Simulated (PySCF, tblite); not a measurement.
# C10H18: changes of charge, electronic excitations, part 2 of 2

tblite 0.8.0 and PySCF 2.14.0. Atoms count from 0.

### 10 Single point (C₁₀H₁₈): wB97X-D3(BJ)/ma-def2-SVP

Geometry: PBE0-D3(BJ)/def2-SVP, that of another charge or spin state.

The job: settings as JSON, then the geometry in Å.

```
{"job": {"kind": "sp", "xc": "wB97X", "basis": "ma-def2-SVP", "d3": "d3bj", "grid": 2}, "charge": 0, "multiplicity": 1}
C     -2.478171    -0.698014     0.278729
C     -2.466733     0.788394     0.091178
C     -1.180818     1.430447     0.640939
C      0.002401     0.743602    -0.098171
C      1.303077     1.389041     0.456922
C      2.472246     0.705851    -0.274740
C      2.460883    -0.780553    -0.087178
C      1.174949    -1.422663    -0.636808
C     -0.008279    -0.735815     0.102287
C     -1.308956    -1.381242    -0.452810
H     -2.468857    -0.965493     1.346956
H     -3.392911    -1.146655    -0.160033
H     -3.291053     1.265818     0.659770
H     -2.607017     1.058619    -0.967085
H     -1.087610     1.257381     1.724230
H     -1.168392     2.514453     0.463645
H     -0.073699     0.972022    -1.175123
H      1.365216     1.216776     1.542573
H      1.300760     2.473269     0.280528
H      2.462792     0.973324    -1.342965
H      3.387004     1.154555     0.163918
H      3.285171    -1.257928    -0.655854
H      2.601295    -1.050764     0.971071
H      1.162547    -2.506658    -0.459434
H      1.081681    -1.249689    -1.720109
H      0.067814    -0.964225     1.179245
H     -1.371036    -1.209045    -1.538478
H     -1.306661    -2.465465    -0.276360
```

What it wrote:

```text
coarse grid: 22024 points
cycle   1  E = -391.8189637285  dE =  1.803e+00  |g| = 2.698e-01  |ddm| = 8.442e+00
cycle   2  E = -391.8438601145  dE = -2.490e-02  |g| = 1.014e-01  |ddm| = 1.043e+00
cycle   3  E = -391.8461420321  dE = -2.282e-03  |g| = 5.644e-02  |ddm| = 4.543e-01
cycle   4  E = -391.8469853152  dE = -8.433e-04  |g| = 6.659e-03  |ddm| = 1.951e-01
cycle   5  E = -391.8469962504  dE = -1.094e-05  |g| = 2.174e-03  |ddm| = 3.549e-02
cycle   6  E = -391.8469975786  dE = -1.328e-06  |g| = 2.906e-04  |ddm| = 1.602e-02
final grid: 208776 points
cycle   7  E = -391.8952324489  dE = -3.966e-05  |g| = 2.935e-03  |ddm| = 1.057e-01
cycle   8  E = -391.8952339435  dE = -1.495e-06  |g| = 1.975e-03  |ddm| = 1.825e-02
cycle   9  E = -391.8952349182  dE = -9.747e-07  |g| = 2.774e-04  |ddm| = 5.424e-03
cycle  10  E = -391.8952349395  dE = -2.126e-08  |g| = 1.148e-04  |ddm| = 2.498e-03
cycle  11  E = -391.8952349427  dE = -3.219e-09  |g| = 1.670e-05  |ddm| = 4.621e-04
converged SCF energy = -391.8952349427
```

Wall time 85 s (1 thread of AMD EPYC, shared host); peak memory 1.4 GiB.

### 11 Single point (C10H18+ (doublet)): wB97X-D3(BJ)/ma-def2-SVP

Geometry: PBE0-D3(BJ)/def2-SVP.

Settings changed since step 10:

```diff
@@ -1,2 +1,2 @@
-{"job": {"kind": "sp", "xc": "wB97X", "basis": "ma-def2-SVP", "d3": "d3bj", "grid": 2}, "charge": 0, "multiplicity": 1}
+{"job": {"kind": "sp", "xc": "wB97X", "basis": "ma-def2-SVP", "d3": "d3bj", "grid": 2}, "charge": 1, "multiplicity": 2}
 C     -2.478171    -0.698014     0.278729
```

What it wrote:

```text
final grid: 208776 points
cycle   1  E = -391.5418458375  dE = -1.400e-02  |g| = 1.779e-01  |ddm| = 8.851e-01
cycle   2  E = -391.5459965058  dE = -4.151e-03  |g| = 1.566e-01  |ddm| = 8.089e-01
cycle   3  E = -391.5583198958  dE = -1.232e-02  |g| = 8.981e-03  |ddm| = 3.690e-01
cycle   4  E = -391.5583985672  dE = -7.867e-05  |g| = 4.444e-03  |ddm| = 2.492e-02
cycle   5  E = -391.5584333106  dE = -3.474e-05  |g| = 1.370e-03  |ddm| = 1.990e-02
cycle   6  E = -391.5584397105  dE = -6.400e-06  |g| = 6.874e-04  |ddm| = 7.303e-03
cycle   7  E = -391.5584411623  dE = -1.452e-06  |g| = 2.578e-04  |ddm| = 3.997e-03
cycle   8  E = -391.5584413223  dE = -1.599e-07  |g| = 9.170e-05  |ddm| = 1.081e-03
cycle   9  E = -391.5584413521  dE = -2.981e-08  |g| = 2.343e-05  |ddm| = 5.576e-04
cycle  10  E = -391.5584413544  dE = -2.308e-09  |g| = 5.825e-06  |ddm| = 1.752e-04
converged SCF energy = -391.5584413544
```

Run time: 2.4 min. Hardware: 1 thread of AMD EPYC, shared host; peak memory 1.6 GiB.

### 12 Changes of charge: wB97X-D3(BJ)/ma-def2-SVP

This step combines the energies above: geometries from PBE0-D3(BJ)/def2-SVP, zero-point and thermal terms from GFN2-xTB.

The job: settings as JSON, then the geometry in Å.

```
{"job": {"kind": "rx", "dirs": [1], "geom": {"xc": "PBE0", "basis": "def2-SVP", "d3": "d3bj", "grid": 1}, "level": {"xc": "wB97X", "basis": "ma-def2-SVP", "d3": "d3bj"}}, "charge": 0, "multiplicity": 1}
C     -2.526243    -0.725651     0.287273
C     -2.520698     0.790759     0.129484
C     -1.206714     1.392212     0.613207
C      0.001448     0.765701    -0.077604
C      1.320995     1.361654     0.405397
C      2.523283     0.729588    -0.285320
C      2.517793    -0.786820    -0.127513
C      1.203784    -1.388319    -0.611112
C     -0.004369    -0.761802     0.079713
C     -1.323908    -1.357747    -0.403332
H     -2.498891    -0.977590     1.362963
H     -3.463604    -1.151272    -0.106479
H     -3.370528     1.237832     0.670560
H     -2.663819     1.044297    -0.936564
H     -1.111303     1.235979     1.704037
H     -1.200989     2.484196     0.457078
H     -0.085188     0.976019    -1.163477
H      1.401388     1.205956     1.497510
H      1.315672     2.453721     0.249846
H      2.495786     0.981507    -1.361011
H      3.460678     1.155246     0.108308
H      3.367575    -1.233870    -0.668685
H      2.661048    -1.040347     0.938519
H      1.198090    -2.480295    -0.454927
H      1.108305    -1.232152    -1.701945
H      0.082254    -0.972122     1.165586
H     -1.404221    -1.202079    -1.495454
H     -1.318611    -2.449811    -0.247757
```

Output (the driver's rows laid out field by field):

```text
ionisation and electron attachment, wB97X-D3(BJ)/ma-def2-SVP // PBE0-D3(BJ)/def2-SVP

row 1
  change                  oxidation
  charge                  1
  multiplicity            2
  vertical_ev             10.0772
  vertical_s2             0.754
  formula                 C10H18
  kept                    yes
  pieces                  1
  point_group             C2h
  adiabatic_electronic_ev 9.5967
  adiabatic_ev            9.4497
  free_energy_ev          9.4286
  s2                      0.754
  bonds_moved             3 8 1.536 1.493; 2 3 1.526 1.555; 7 8 1.526 1.555; 3 4 1.526 1.555
  spin_on                 2 C 0.127; 7 C 0.127; 4 C 0.127; 9 C 0.127
  vertical_back_ev        9.1646
  relaxation_parent_ev    0.432
  relaxation_ion_ev       0.4806
  reorganisation_ev       0.9126
```

Run time: 23 min. Hardware: 1 thread of AMD EPYC, shared host; peak memory 1.6 GiB.

Energy taken up on oxidation, or given off on reduction (eV; adiabatic with zero-point energy):

| change | product | vertical | adiabatic | free energy | reorganisation | ⟨S²⟩ |
| --- | --- | --- | --- | --- | --- | --- |
| oxidation (multiplicity 2) | C10H18 | 10.08 | 9.45 | 9.43 | 0.91 | 0.75 |


### 13 Electronic excitations: TDDFT B3LYP/def2-SVPD

Settings changed since step 12:

```diff
@@ -1,2 +1,2 @@
-{"job": {"kind": "rx", "dirs": [1], "geom": {"xc": "PBE0", "basis": "def2-SVP", "d3": "d3bj", "grid": 1}, "level": {"xc": "wB97X", "basis": "ma-def2-SVP", "d3": "d3bj"}}, "charge": 0, "multiplicity": 1}
+{"job": {"kind": "uv", "xc": "B3LYP", "basis": "def2-SVPD", "nstates": 6, "ntriplets": 0}, "charge": 0, "multiplicity": 1}
 C     -2.526243    -0.725651     0.287273
```

Level: TDDFT B3LYP/def2-SVPD, vertical, gas phase, core orbitals frozen in the response.

What it wrote:

```text
coarse grid: 22024 points
cycle   1  E = -391.5028724364  dE =  9.445e-01  |g| = 5.520e-01  |ddm| = 1.176e+01
cycle   2  E = -391.4424304077  dE =  6.044e-02  |g| = 7.406e-01  |ddm| = 2.931e+00
cycle   3  E = -391.5916560395  dE = -1.492e-01  |g| = 7.126e-02  |ddm| = 1.700e+00
cycle   4  E = -391.5926920295  dE = -1.036e-03  |g| = 2.938e-02  |ddm| = 3.784e-01
cycle   5  E = -391.5928845707  dE = -1.925e-04  |g| = 9.233e-03  |ddm| = 8.802e-02
cycle   6  E = -391.5929051508  dE = -2.058e-05  |g| = 7.844e-04  |ddm| = 2.865e-02
cycle   7  E = -391.5929052767  dE = -1.259e-07  |g| = 3.499e-04  |ddm| = 3.770e-03
final grid: 208776 points
cycle   8  E = -391.6770186897  dE = -1.201e-04  |g| = 7.026e-03  |ddm| = 5.159e-01
cycle   9  E = -391.6770108406  dE =  7.849e-06  |g| = 8.860e-03  |ddm| = 5.094e-02
cycle  10  E = -391.6770318453  dE = -2.100e-05  |g| = 8.733e-04  |ddm| = 2.140e-02
cycle  11  E = -391.6770320256  dE = -1.803e-07  |g| = 2.581e-04  |ddm| = 4.496e-03
cycle  12  E = -391.6770320400  dE = -1.447e-08  |g| = 8.070e-05  |ddm| = 7.336e-04
cycle  13  E = -391.6770320416  dE = -1.576e-09  |g| = 6.369e-06  |ddm| = 2.878e-04
cycle  14  E = -391.6770320416  dE = -7.390e-12  |g| = 3.283e-06  |ddm| = 3.288e-05
converged SCF energy = -391.6770320416

Static polarisability (au): isotropic 113.930, principal 98.321 114.997 128.473

Singlet excitations
state   eV       nm        f      main configurations
  1   7.4919    165.5   0.00000   H->L 0.99
  2   7.5243    164.8   0.00104   H->L+1 0.99
  3   7.5823    163.5   0.00000   H-1->L 0.98
  4   7.5846    163.5   0.00290   H-1->L+1 0.99
  5   7.7641    159.7   0.00316   H->L+2 0.98
  6   7.8472    158.0   0.00098   H-1->L+2 0.92
```

Wall time 3.8 min (1 thread of AMD EPYC, shared host); peak memory 1.7 GiB.

The orbitals next to the gap, with their largest atomic shares:

| orbital | eV | atoms |
| --- | --- | --- |
| HOMO−3 | -8.63 | C1 10 %, C6 10 %, C0 10 % |
| HOMO−2 | -8.48 | C8 15 %, C3 15 %, H16 10 % |
| HOMO−1 | -7.78 | C8 15 %, C3 15 %, C7 7 % |
| HOMO | -7.71 | C8 10 %, C3 10 %, C4 9 % |
| LUMO | 0.57 | C5 6 %, C0 6 %, C1 6 % |
| LUMO+1 | 0.66 | H25 12 %, H16 12 %, H14 6 % |
| LUMO+2 | 0.81 | C6 8 %, C1 8 %, C0 8 % |

With each of the 6 states as a Gaussian band of 0.4 eV half-width at 1/e, the curve within the window shown has maxima at 161 nm (ε 300) L/(mol cm). Beyond the last state computed it falls off for lack of states. The curve at chosen wavelengths:

```json
{"nm": "152", "ε (L/mol/cm)": "94"}
{"nm": "153", "ε (L/mol/cm)": "121"}
{"nm": "154", "ε (L/mol/cm)": "150"}
{"nm": "155", "ε (L/mol/cm)": "181"}
{"nm": "156", "ε (L/mol/cm)": "212"}
{"nm": "157", "ε (L/mol/cm)": "240"}
{"nm": "158", "ε (L/mol/cm)": "265"}
{"nm": "160", "ε (L/mol/cm)": "297"}
{"nm": "161", "ε (L/mol/cm)": "303"}
{"nm": "162", "ε (L/mol/cm)": "301"}
{"nm": "163", "ε (L/mol/cm)": "293"}
{"nm": "164", "ε (L/mol/cm)": "278"}
{"nm": "165", "ε (L/mol/cm)": "259"}
{"nm": "166", "ε (L/mol/cm)": "235"}
{"nm": "167", "ε (L/mol/cm)": "210"}
{"nm": "168", "ε (L/mol/cm)": "184"}
{"nm": "169", "ε (L/mol/cm)": "158"}
{"nm": "170", "ε (L/mol/cm)": "133"}
{"nm": "171", "ε (L/mol/cm)": "110"}
{"nm": "173", "ε (L/mol/cm)": "71"}
{"nm": "174", "ε (L/mol/cm)": "56"}
{"nm": "175", "ε (L/mol/cm)": "43"}
{"nm": "176", "ε (L/mol/cm)": "33"}
{"nm": "177", "ε (L/mol/cm)": "25"}
{"nm": "178", "ε (L/mol/cm)": "18"}
{"nm": "179", "ε (L/mol/cm)": "13"}
```

Ground-state properties from the same run:

| property | computed |
| --- | --- |
| dipole moment (D) | 0.00 |
| polarisability (Å³) | 16.88 |
| HOMO–LUMO gap (eV) | 8.28 |
| −ε(HOMO) (eV) | 7.71 |

### 14 Spectra of the species

Settings changed since step 13:

```diff
@@ -1,2 +1,2 @@
-{"job": {"kind": "uv", "xc": "B3LYP", "basis": "def2-SVPD", "nstates": 6, "ntriplets": 0}, "charge": 0, "multiplicity": 1}
+{"job": {"kind": "rx", "dirs": [1], "geom": {"xc": "PBE0", "basis": "def2-SVP", "d3": "d3bj", "grid": 1}, "level": {"xc": "wB97X", "basis": "ma-def2-SVP", "d3": "d3bj"}, "spectra": true}, "charge": 0, "multiplicity": 1}
 C     -2.526243    -0.725651     0.287273
```

What it wrote:

```text
uv C1CC[C@H]2CCCC[C@@H]2C1 +0: TDDFT B3LYP/def2-SVPD, vertical, gas phase, core orbitals frozen in the response
```

Wall time 3.8 min (1 thread of AMD EPYC, shared host); peak memory 1.7 GiB.

This step only lists the spectra that were run on the species above.

### 15 Summary of results

The summary covers parts 1 to 2.

```
                                    quantity                                 value
   strongest single infrared mode (GFN2-xTB)                 2982 cm⁻¹, 373 km/mol
                zero-point energy (GFN2-xTB)                        163.8 kcal/mol
                                 point group                                   C2h
        rotational constants (main isotopes)                  2.44, 1.02, 0.77 GHz
ionisation energy (wB97X-D3(BJ)/ma-def2-SVP)  vertical 10.08 eV, adiabatic 9.45 eV
            lowest singlet (B3LYP/def2-SVPD)           7.49 eV (165 nm), f = 0.000
    brightest single state of those computed           state 5, 7.76 eV, f = 0.003
```

**Reading.** All 78 modes are real, so the xTB geometry is a minimum. Unscaled tight-binding wavenumbers are off by several per cent, some by more. Its intensities can rank the bands wrongly. Over 3 steps the energy fell by 0.078 eV; of the close pairs, C7–H24 changed most, 1.093 to 1.106 Å (PBE0/def2-SVP). At wB97X-D3(BJ)/ma-def2-SVP, relaxation with the zero-point term after oxidation moves the energy taken up from 10.08 eV (vertical) to 9.45 eV (adiabatic, with zero-point energy). The first singlet state (HOMO→LUMO 0.99) lies at 7.49 eV and is dark; of the 6 states computed, the strongest absorption comes from state 5 at 7.76 eV. States above −ε(HOMO) lie where TDDFT describes them poorly and they hang on the basis; the brightest is among them.
